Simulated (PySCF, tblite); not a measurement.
**C₂H₁₀Cl₂GeSi₂: geometry, infrared bands and NMR shifts**

Aim: predict the infrared bands and NMR shifts of C₂H₁₀Cl₂GeSi₂ (`[SiH3][CH2][GeH2][SiH2]C(Cl)Cl`).

Computed with tblite 0.8.0 and PySCF 2.14.0, with density-fitted response routines of our own, on a single molecule in the gas phase. Atoms count from 0, in the outputs and in this text.

## (1) The starting structure

17 atoms, charge 0, multiplicity 1; geometry from: force field or distance geometry start.

Bonds of the start (Å): Si0–C1 1.85, C1–Ge2 1.95, Ge2–Si3 2.32, Si3–C4 1.88, C4–Cl5 1.78, C4–Cl6 1.77, Si0–H7 1.47, Si0–H8 1.47, Si0–H9 1.46, C1–H10 1.12, C1–H11 1.12, Ge2–H12 1.55, Ge2–H13 1.54, Si3–H14 1.46, Si3–H15 1.46, C4–H16 1.11.

## (2) Optimising the geometry with GFN2-xTB

Job settings and geometry (Å):

```
{"job": {"kind": "relax", "xc": "GFN2-xTB", "basis": "xTB"}, "charge": 0, "multiplicity": 1}
Si    -2.232700     0.592700     0.483200
C     -1.143400    -0.822700     0.970800
Ge    -0.142500    -1.475200    -0.564200
Si     1.250200     0.201000    -1.360200
C      2.128600     0.990600     0.096500
Cl     3.150400     2.316300    -0.507400
Cl     3.141100    -0.210500     0.913800
H     -3.154200     0.161400    -0.572100
H     -3.009900     1.038900     1.652900
H     -1.421300     1.708300    -0.003500
H     -1.764800    -1.651900     1.384600
H     -0.427800    -0.490800     1.759900
H     -1.144300    -1.894200    -1.674200
H      0.710600    -2.690300    -0.144100
H      2.229100    -0.372200    -2.281700
H      0.443500     1.210400    -2.033700
H      1.380300     1.400000     0.802300
```

The run is started by

```
$ OMP_NUM_THREADS=1 python probes_run.py task.json out
```

One launch serves the whole session: the jobs run in the order shown.

The log of the run:

```text
step      E/eV     max force
  0    -648.81268    1.505
  1    -648.89522    0.648
  2    -648.92922    0.420
  3    -648.96003    0.555
  4    -648.98270    0.367
  5    -648.99573    0.316
  6    -649.00564    0.293
  7    -649.01344    0.314
  8    -649.02146    0.258
  9    -649.02801    0.244
 10    -649.03273    0.156
 11    -649.03587    0.159
 12    -649.03796    0.116
 13    -649.03954    0.096
 14    -649.04092    0.080
 15    -649.04207    0.088
 16    -649.04304    0.087
 17    -649.04392    0.068
 18    -649.04478    0.086
 19    -649.04573    0.091
 20    -649.04681    0.084
 21    -649.04794    0.091
 22    -649.04905    0.081
 23    -649.05013    0.078
 24    -649.05125    0.079
 25    -649.05241    0.076
 26    -649.05345    0.077
 27    -649.05413    0.052
 28    -649.05459    0.050
 29    -649.05514    0.070
 30    -649.05603    0.090
 31    -649.05731    0.116
 32    -649.05857    0.095
 33    -649.05941    0.054
 34    -649.05993    0.078
 35    -649.06048    0.081
 36    -649.06124    0.076
 37    -649.06208    0.081
 38    -649.06272    0.059
 39    -649.06316    0.052
 40    -649.06356    0.048
 41    -649.06400    0.069
 42    -649.06449    0.074
 43    -649.06499    0.054
 44    -649.06553    0.068
 45    -649.06613    0.058
 46    -649.06673    0.057
 47    -649.06724    0.057
 48    -649.06772    0.044
 49    -649.06831    0.052
 50    -649.06892    0.057
 51    -649.06940    0.056
 52    -649.06974    0.059
 53    -649.07011    0.050
 54    -649.07056    0.066
 55    -649.07108    0.091
 56    -649.07160    0.057
 57    -649.07198    0.036
 58    -649.07226    0.040
 59    -649.07281    0.075
 60    -649.07349    0.104
 61    -649.07432    0.093
 62    -649.07494    0.069
 63    -649.07526    0.035
 64    -649.07543    0.034
 65    -649.07556    0.039
 66    -649.07579    0.047
 67    -649.07604    0.045
 68    -649.07628    0.037
 69    -649.07641    0.021
 70    -649.07648    0.019
 71    -649.07656    0.024
 72    -649.07664    0.032
 73    -649.07674    0.027
 74    -649.07681    0.022
 75    -649.07687    0.020
 76    -649.07692    0.022
 77    -649.07699    0.029
 78    -649.07706    0.023
 79    -649.07712    0.021
 80    -649.07718    0.027
 81    -649.07723    0.026
 82    -649.07729    0.019
 83    -649.07732    0.013
 84    -649.07734    0.013
 85    -649.07736    0.011
 86    -649.07738    0.014
 87    -649.07741    0.016
 88    -649.07743    0.011
 89    -649.07744    0.009
```

Relaxation path: (not every step is listed)

```
step  energy from step 0 (eV)  largest force (eV/Å)
   0                   0.0000                1.5054
   1                  -0.0825                0.6484
   2                  -0.1165                0.4197
   3                  -0.1473                0.5547
   4                  -0.1700                0.3667
   5                  -0.1830                0.3162
   6                  -0.1930                0.2933
   7                  -0.2008                0.3144
   8                  -0.2088                0.2578
  15                  -0.2294                0.0882
  22                  -0.2364                0.0813
  29                  -0.2425                0.0698
  36                  -0.2486                0.0761
  43                  -0.2523                0.0542
  50                  -0.2562                0.0569
  57                  -0.2593                0.0360
  64                  -0.2627                0.0338
  71                  -0.2639                0.0240
  78                  -0.2644                0.0228
  84                  -0.2647                0.0133
  85                  -0.2647                0.0109
  86                  -0.2647                0.0144
  87                  -0.2647                0.0164
  88                  -0.2648                0.0112
  89                  -0.2648                0.0088
```

Distances of close pairs at the start and the end, largest changes first:

```
   bond  before (Å)  after (Å)  change (Å)
 Si3–C4       1.875      1.927      +0.052
 Si0–C1       1.851      1.897      +0.046
Ge2–H12       1.553      1.514      -0.039
 C1–Ge2       1.945      1.980      +0.034
Ge2–H13       1.543      1.513      -0.030
 C1–H11       1.116      1.089      -0.026
 C1–H10       1.116      1.090      -0.026
Ge2–Si3       2.320      2.340      +0.020
```

The end geometry stands in the next job.

## (3) Vibrational analysis with GFN2-xTB

Job settings and geometry (Å):

```
{"job": {"kind": "ir", "xc": "GFN2-xTB", "basis": "xTB"}, "charge": 0, "multiplicity": 1}
Si    -2.266018     0.593935     0.600943
C     -1.138565    -0.882989     0.984327
Ge    -0.067304    -1.462969    -0.576186
Si     1.264660     0.205726    -1.534402
C      2.038579     1.090197    -0.006752
Cl     3.454016     2.051518    -0.461434
Cl     2.510614    -0.181279     1.140812
H     -3.210470     0.237095    -0.459493
H     -2.993627     0.970730     1.815548
H     -1.439747     1.723080     0.149471
H     -1.740380    -1.724293     1.327557
H     -0.463813    -0.629127     1.801050
H     -1.035471    -2.014291    -1.600911
H      0.720342    -2.693306    -0.183798
H      2.405626    -0.287642    -2.304551
H      0.586820     1.256039    -2.298516
H      1.367739     1.759608     0.529215
```

The log of the run:

```text
mode    cm-1     km/mol
  1      27.1      0.44
  2      34.6      0.21
  3      60.2      0.24
  4      69.9      1.03
  5      94.6      0.52
  6     126.4      0.44
  7     147.5      0.25
  8     165.7      3.18
  9     207.8      4.77
 10     270.4      3.79
 11     347.5     43.86
 12     375.7      5.34
 13     419.6      4.52
 14     476.7      4.72
 15     492.2     13.78
 16     520.2     15.91
 17     572.4     30.75
 18     605.5     72.15
 19     626.6     67.02
 20     639.7    366.18
 21     657.3     92.10
 22     694.1    235.63
 23     727.5    219.00
 24     763.2     33.62
 25     773.0     35.74
 26     774.3    122.20
 27     779.6    238.81
 28     786.9    161.11
 29     801.0    412.30
 30     874.8    170.36
 31     998.1      5.65
 32    1098.8     60.93
 33    1114.0      7.31
 34    1170.1     46.75
 35    1435.1      0.75
 36    1879.3    299.31
 37    1937.0    533.54
 38    2196.0    319.65
 39    2238.8    282.58
 40    2249.7    349.11
 41    2253.7    325.49
 42    2265.4    168.13
 43    2948.9      3.62
 44    2966.6     42.34
 45    2977.2     21.37
```

Which atoms move in the most intense modes:

```
cm⁻¹  km/mol                                 atoms
 640   366.2  H14 39 %, C1 14 %, H13 14 %, C4 11 %
 801   412.3   Si0 22 %, H9 20 %, H7 19 %, H8 14 %
1879   299.3                    H13 56 %, H12 43 %
1937   533.5                    H12 56 %, H13 42 %
2196   319.6                               H9 96 %
2239   282.6                              H15 91 %
2250   349.1                               H8 92 %
2254   325.5                               H7 94 %
```

## (4) Nuclear shieldings: PBE0/pcSseg-1

Same as in step 3 but for these lines:

```diff
@@ -1,2 +1,2 @@
-{"job": {"kind": "ir", "xc": "GFN2-xTB", "basis": "xTB"}, "charge": 0, "multiplicity": 1}
+{"job": {"kind": "nmr", "xc": "PBE0", "basis": "pcSseg-1"}, "charge": 0, "multiplicity": 1}
 Si    -2.266018     0.593935     0.600943
```

Level: GIAO PBE0/pcSseg-1 NMR shielding, non-relativistic, gas phase.

The log of the run:

```text
coarse grid: 67952 points
cycle   1  E = -3657.3286944985  dE = -3.040e-01  |g| = 9.237e-01  |ddm| = 3.869e+00
cycle   2  E = -3657.2697761562  dE =  5.892e-02  |g| = 1.004e+00  |ddm| = 1.147e+00
cycle   3  E = -3657.4042232691  dE = -1.344e-01  |g| = 1.445e-01  |ddm| = 7.967e-01
cycle   4  E = -3657.4088472762  dE = -4.624e-03  |g| = 6.234e-02  |ddm| = 1.684e-01
cycle   5  E = -3657.4096218578  dE = -7.746e-04  |g| = 8.566e-03  |ddm| = 5.185e-02
cycle   6  E = -3657.4096386441  dE = -1.679e-05  |g| = 3.206e-03  |ddm| = 1.187e-02
cycle   7  E = -3657.4096410790  dE = -2.435e-06  |g| = 7.971e-04  |ddm| = 3.366e-03
final grid: 136520 points
cycle   8  E = -3657.4096034317  dE = -7.852e-08  |g| = 9.852e-04  |ddm| = 3.340e-03
cycle   9  E = -3657.4096032350  dE =  1.966e-07  |g| = 1.357e-03  |ddm| = 2.192e-03
cycle  10  E = -3657.4096036547  dE = -4.197e-07  |g| = 9.284e-05  |ddm| = 1.241e-03
cycle  11  E = -3657.4096036568  dE = -2.048e-09  |g| = 2.847e-05  |ddm| = 1.190e-04
cycle  12  E = -3657.4096036569  dE = -1.364e-10  |g| = 4.988e-06  |ddm| = 2.250e-05
converged SCF energy = -3657.4096036569

GIAO shielding tensors (ppm)
atom      isotropic    diamagn.    paramagn.     s11        s22        s33       span
  0 Si     419.117     879.459    -460.342    393.927    396.181    467.244     73.316
  1 C      199.386     255.759     -56.373    189.545    200.431    208.182     18.637
  2 Ge    1583.267    2757.679   -1174.412   1511.683   1528.753   1709.366    197.683
  3 Si     383.737     878.755    -495.018    316.655    380.927    453.630    136.975
  4 C      116.321     249.251    -132.930     69.220    137.466    142.277     73.056
  5 Cl     707.753    1143.763    -436.010    441.252    672.764   1009.242    567.990
  6 Cl     700.873    1147.609    -446.736    402.835    721.321    978.464    575.628
  7 H       27.768      29.057      -1.289     24.038     25.883     33.383      9.346
  8 H       27.437      28.416      -0.979     23.627     24.544     34.139     10.513
  9 H       27.855      29.837      -1.982     23.283     28.644     31.639      8.356
 10 H       31.573      30.000       1.573     25.228     28.235     41.254     16.026
 11 H       31.427      32.415      -0.988     24.903     30.568     38.811     13.908
 12 H       28.136      30.217      -2.081     21.247     22.852     40.309     19.062
 13 H       27.493      29.779      -2.285     21.007     22.285     39.188     18.182
 14 H       27.279      28.215      -0.936     23.366     26.423     32.047      8.681
 15 H       27.040      27.968      -0.928     23.343     25.286     32.490      9.147
 16 H       26.011      29.790      -3.778     20.374     27.503     30.157      9.782
```

Run time: 60 s. Hardware: 1 thread of Arm Neoverse V1, shared host; peak memory 0.99 GiB.

Shifts follow as δ = σ(reference) − σ, with reference shieldings (ppm) from runs at the same level and on the same kind of geometry: 1H TMS 31.72, 13C TMS 186.9, 29Si TMS 349.2, 73Ge GeMe4 1331, 35Cl HCl 950. The references are single molecules in the gas phase. Atoms listed in one row are averaged.

```
     atoms                                  environment  σ (ppm)  δ (ppm)
        C4                 sp3 CH bonded to 2 Cl and Si    116.3     70.6
        C1                  sp3 CH2 bonded to Ge and Si    199.4    -12.5
       H16  hydrogen on an sp3 CH bonded to 2 Cl and Si    26.01     5.71
  H14, H15        hydrogen on a silicon bonded to C, Ge    27.16     4.56
H7, H8, H9            hydrogen on a silicon bonded to C    27.69     4.03
  H12, H13      hydrogen on a germanium bonded to C, Si    27.81     3.90
  H10, H11   hydrogen on an sp3 CH2 bonded to Ge and Si    31.50     0.22
       Si3                 silicon bonded to C, Ge, 2 H    383.7    -34.6
       Si0                     silicon bonded to C, 3 H    419.1    -70.0
       Ge2               germanium bonded to C, Si, 2 H     1583     -252
  Cl5, Cl6                         chlorine bonded to C      704      245
```

The run also stored atomic charges by several schemes (e):

```
   atoms  Mulliken    IAO  Hirshfeld  ESP fit
     Si0      0.51   0.60       0.31     0.36
      C1     -0.77  -0.77      -0.24    -0.34
     Ge2     -0.07   0.34       0.22     0.13
     Si3      0.60   0.48       0.23     0.30
      C4     -0.46  -0.37      -0.06    -0.49
Cl5, Cl6     -0.07  -0.06      -0.03    -0.02
```

Mayer bond orders: Si0–C1 0.91, C1–Ge2 0.95, Ge2–Si3 0.89, Si3–C4 0.74, C4–Cl5 1.00, C4–Cl6 0.97.

## (5) Summary of results

| quantity | value |
| --- | --- |
| strongest single infrared mode (GFN2-xTB) | 1937 cm⁻¹, 534 km/mol |
| zero-point energy (GFN2-xTB) | 62.4 kcal/mol |
| 13C shifts against TMS (PBE0/pcSseg-1) | 70.6, -12.5 ppm |
| 1H shifts against TMS (PBE0/pcSseg-1, means over atoms taken as alike) | 5.71, 4.56, 4.03, 3.90, 0.22 ppm |
| 29Si shifts against TMS (PBE0/pcSseg-1) | -34.6, -70.0 ppm |
| 73Ge shifts against GeMe4 (PBE0/pcSseg-1) | -252 ppm |
| 35Cl shifts against HCl (PBE0/pcSseg-1, means over atoms taken as alike) | 245 ppm |

The optimisation took 89 steps and gained 0.265 eV; among the close pairs (by a distance rule), Si3–C4 changed most, from 1.875 to 1.927 Å. No mode is imaginary among the 45: a minimum at this level. The strongest single mode, at 1937 cm⁻¹, moves mainly H12 and H13. Unscaled tight-binding wavenumbers are off by several per cent, some by more. Its intensities can rank the bands wrongly. C4 stands next to heavy halogen, whose spin-orbit shielding this run leaves out, so the computed shift lies too far downfield, most of all for carbon beside Br or I. H16 (hydrogen on an sp3 CH bonded to 2 Cl and Si) lies farthest downfield among hydrogen, at 5.71 ppm; its carbon carries Cl, an electronegative neighbour. At PBE0/pcSseg-1: The largest span, 572 ppm, is at Cl5, Cl6, where the paramagnetic term is -441 ppm. Spin-orbit coupling is left out, which matters for shieldings and couplings at and beside the heavy atoms.
